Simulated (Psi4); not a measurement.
# CH2BrCl (bromochloromethane): DSD-PBEP86/def2-SVPD (density fitting for correlation)

Aim: the energy change on altering one bond length of CH2BrCl (bromochloromethane) at DSD-PBEP86/def2-SVPD (density fitting for correlation), from 2 runs. 

The calculation is run with Psi4 1.11.

3 further runs of the same task are left out: 3 that didn't finish.

## 1. Starting point

The species is CH2BrCl (5 atoms), meant as a singlet with charge 0. SMILES: `ClCBr`. Geometry: relaxed at PBE0-D4/def2-TZVP.

Bond lengths: Cl1–C2 1.755 Å, C2–Br3 1.930 Å, C2–H4 1.085 Å, C2–H5 1.085 Å. Angles: Cl1–C2–Br3 113.3°, Cl1–C2–H4 108.8°, Cl1–C2–H5 108.8°, Br3–C2–H4 107.1°, Br3–C2–H5 107.1°, H4–C2–H5 111.8°.

## 2. A single-point energy at DSD-PBEP86/def2-SVPD (density fitting for correlation)

The input, ch2brcl.json:

```json
{
 "schema_name": "qcschema_input",
 "schema_version": 1,
 "molecule": {
  "schema_name": "qcschema_molecule",
  "schema_version": 2,
  "symbols": ["Cl", "C", "Br", "H", "H"],
  "geometry": [-3.05221005, 0.29969167, 0.98061668, 0.00090707, 0.0931257, -0.29963497, 2.48017105, -1.1378041, 2.07490039, 0.60115967, 1.96454038, -0.88216195, -0.03004665, -1.21955365, -1.87372014],
  "molecular_charge": 0,
  "molecular_multiplicity": 1,
  "fix_symmetry": "c1"
 },
 "driver": "energy",
 "model": {
  "method": "dsd-pbep86",
  "basis": "def2-SVPD"
 },
 "keywords": {
  "puream": true,
  "e_convergence": 1e-09,
  "d_convergence": 1e-08,
  "scf_type": "pk",
  "dft_radial_points": 99,
  "dft_spherical_points": 590,
  "num_frozen_docc": 15
 }
}
```

The run is started by

```sh
$ psi4 --qcschema ch2brcl.json -n 1 --memory 1600MB
```

stdout:

```text
[...]
  Running in c1 symmetry.
[...]
  Nuclear repulsion =  219.356437136673179
[...]
  Multiplicity = 1
[...]
  Nalpha       = 30
  Nbeta        = 30
[...]
    Number of basis functions: 104
[...]
   @RKS iter   1: -3071.39505959979988   -1.55463e+00   1.11344e-02 DIIS/ADIIS
[...]
   @RKS iter  11: -3071.61477628967805   -1.27329e-11   6.55227e-09 DIIS
[...]
    Orbital Energies [Eh]
    ---------------------
    Doubly Occupied:
       1A   -487.485166     2A   -103.672638     3A    -64.227431
       4A    -57.752568     5A    -57.750165     6A    -57.750100
       7A    -10.994338     8A    -10.205823     9A     -9.458813
      10A     -7.778882    11A     -7.772916    12A     -7.772705
      13A     -7.148898    14A     -7.138233    15A     -7.137966
      16A     -3.019337    17A     -3.015373    18A     -3.015137
      19A     -3.004824    20A     -3.004823    21A     -1.084412
      22A     -0.966378    23A     -0.811437    24A     -0.619280
      25A     -0.565283    26A     -0.528970    27A     -0.422487
      28A     -0.417439    29A     -0.383745    30A     -0.382924
[...]
  @RKS Final Energy: -3071.61477628967805
   => Energetics <=
    Nuclear Repulsion Energy =            219.3564371366731791
    One-Electron Energy =               -4706.3432304222224047
    Two-Electron Energy =                1450.9816755358792761
    DFT Exchange-Correlation Energy =     -35.6096585400078496
    Empirical Dispersion Energy =           0.0000000000000000
    VV10 Nonlocal Energy =                  0.0000000000000000
    Total Energy =                      -3071.6147762896780478
[...]
 Multipole Moments:
 ------------------------------------------------------------------------------------
     Multipole            Electronic (a.u.)      Nuclear  (a.u.)        Total (a.u.)
 ------------------------------------------------------------------------------------
 L = 1.  Multiply by 2.5417464519 to convert [e a0] to [Debye]
 Dipole X            :          6.6753915           -6.5299716            0.1454199
 Dipole Y            :         -2.7397143            2.9054683            0.1657540
 Dipole Z            :          4.5483771           -5.1732225           -0.6248454
 Magnitude           :                                                    0.6626108
[...]
```

The result, in JSON:

```text
{
 "driver": "energy",
 "model": {
  "method": "dsd-pbep86",
  "basis": "def2-SVPD"
 },
 "success": true,
 "return_result": -3071.89304872571,
 "properties": {
  "calcinfo_nbasis": 104,
  "calcinfo_nmo": 104,
  "calcinfo_nalpha": 30,
  "calcinfo_nbeta": 30,
  "calcinfo_natom": 5,
  "nuclear_repulsion_energy": 219.35643713667318,
  "return_energy": -3071.89304872571,
  "scf_one_electron_energy": -4706.343230422222,
  "scf_two_electron_energy": 1450.9816755358793,
  "scf_xc_energy": -35.60965854000785,
  "scf_dipole_moment": [0.1454199247888397, 0.16575395375861435, -0.6248454141919852],
  "scf_total_energy": -3071.614776289678,
  "scf_iterations": 11
 }
}
```

It took 12 s on 1 thread of Intel Xeon Platinum 8488C (Sapphire Rapids), shared host; peak memory 0.69 GiB.

## 3. The distorted shape at the same level

The input, input.in:

```
memory 1600 MB

molecule system {
  Cl
  C 1 R2
  Br 2 R3 1 A3
  H 2 R4 1 A4 3 D4
  H 2 R5 4 A5 1 D5

  R2 = 1.755341
  R3 = 4.2458
  A3 = 113.29318
  R4 = 1.084727
  A4 = 108.80528
  D4 = -119.0037
  R5 = 1.084727
  A5 = 111.76733
  D5 = 120.17593
  symmetry c1
  no_reorient
  no_com
}

set basis def2-SVPD
set puream true
set e_convergence 1e-09
set d_convergence 1e-08
set scf_type pk
set dft_radial_points 99
set dft_spherical_points 590
set num_frozen_docc 15

E, wfn = energy("dsd-pbep86", return_wfn=True)
```

The run is started by

```sh
$ psi4 -i input.in -o input.out -n 1
```

input.out:

```text
[...]
  Running in c1 symmetry.
[...]
  Nuclear repulsion =  139.259424516871036
[...]
  Multiplicity = 1
[...]
  Nalpha       = 30
  Nbeta        = 30
[...]
    Number of basis functions: 104
[...]
   @RKS iter   1: -3071.02033297213484   -1.78552e+00   1.21571e-02 ADIIS/DIIS
[...]
   @RKS iter  18: -3071.43061560953174   -7.36691e-11   8.21429e-09 DIIS
[...]
    Orbital Energies [Eh]
    ---------------------
    Doubly Occupied:
       1A   -487.418275     2A   -103.764072     3A    -64.159728
       4A    -57.684812     5A    -57.682509     6A    -57.682509
       7A    -11.083302     8A    -10.294919     9A     -9.389416
      10A     -7.867472    11A     -7.862910    12A     -7.860997
      13A     -7.078189    14A     -7.069015    15A     -7.069014
      16A     -2.948275    17A     -2.945275    18A     -2.945274
      19A     -2.936239    20A     -2.936239    21A     -1.141718
      22A     -0.896184    23A     -0.838316    24A     -0.671400
      25A     -0.619710    26A     -0.527885    27A     -0.489294
      28A     -0.324749    29A     -0.324746    30A     -0.296147
[...]
  @RKS Final Energy: -3071.43061560953174
   => Energetics <=
    Nuclear Repulsion Energy =            139.2594245168710358
    One-Electron Energy =               -4546.7833157655750256
    Two-Electron Energy =                1371.6406456227148283
    DFT Exchange-Correlation Energy =     -35.5473699835428150
    Empirical Dispersion Energy =           0.0000000000000000
    VV10 Nonlocal Energy =                  0.0000000000000000
    Total Energy =                      -3071.4306156095317419
[...]
 Multipole Moments:
 ------------------------------------------------------------------------------------
     Multipole            Electronic (a.u.)      Nuclear  (a.u.)        Total (a.u.)
 ------------------------------------------------------------------------------------
 L = 1.  Multiply by 2.5417464519 to convert [e a0] to [Debye]
 Dipole X            :          0.0000033           -0.0000044           -0.0000011
 Dipole Y            :        -12.6362984           15.8862402            3.2499418
 Dipole Z            :          6.3695297           -7.6922527           -1.3227230
 Magnitude           :                                                    3.5088058
[...]
```

Run time: 16 s. Hardware: 1 thread of Intel Xeon Platinum 8488C (Sapphire Rapids), shared host; peak memory 0.66 GiB.

## 4. Summary of results

Level: DSD-PBEP86/def2-SVPD (density fitting for correlation), 15 core orbitals frozen.

| quantity | value |
| --- | --- |
| first shape: total energy | -3071.89305 Eh |
| first shape: HOMO energy (SCF part's orbitals) | -10.42 eV |
| first shape: LUMO energy (SCF part's orbitals) | 1.05 eV |
| first shape: HOMO–LUMO gap (SCF part's orbitals) | 11.47 eV |
| distorted shape: total energy | -3071.74840 Eh |
| distorted shape: HOMO energy (SCF part's orbitals) | -8.06 eV |
| distorted shape: LUMO energy (SCF part's orbitals) | -4.86 eV |
| distorted shape: HOMO–LUMO gap (SCF part's orbitals) | 3.20 eV |
| energy change with the C2–Br3 bond stretched from 1.930 to 4.246 Å | 3.936 eV |

What this shows: One bond (distorted shape) is far stretched, which a spin-restricted single reference describes badly; a broken-symmetry solution may lie lower. With the C2–Br3 bond stretched from 1.930 to 4.246 Å the energy rises by 3.94 eV (380 kJ/mol). The first shape isn't relaxed at this level, so the change isn't measured from a minimum. A restricted reference can't describe the breaking bond well at this length.
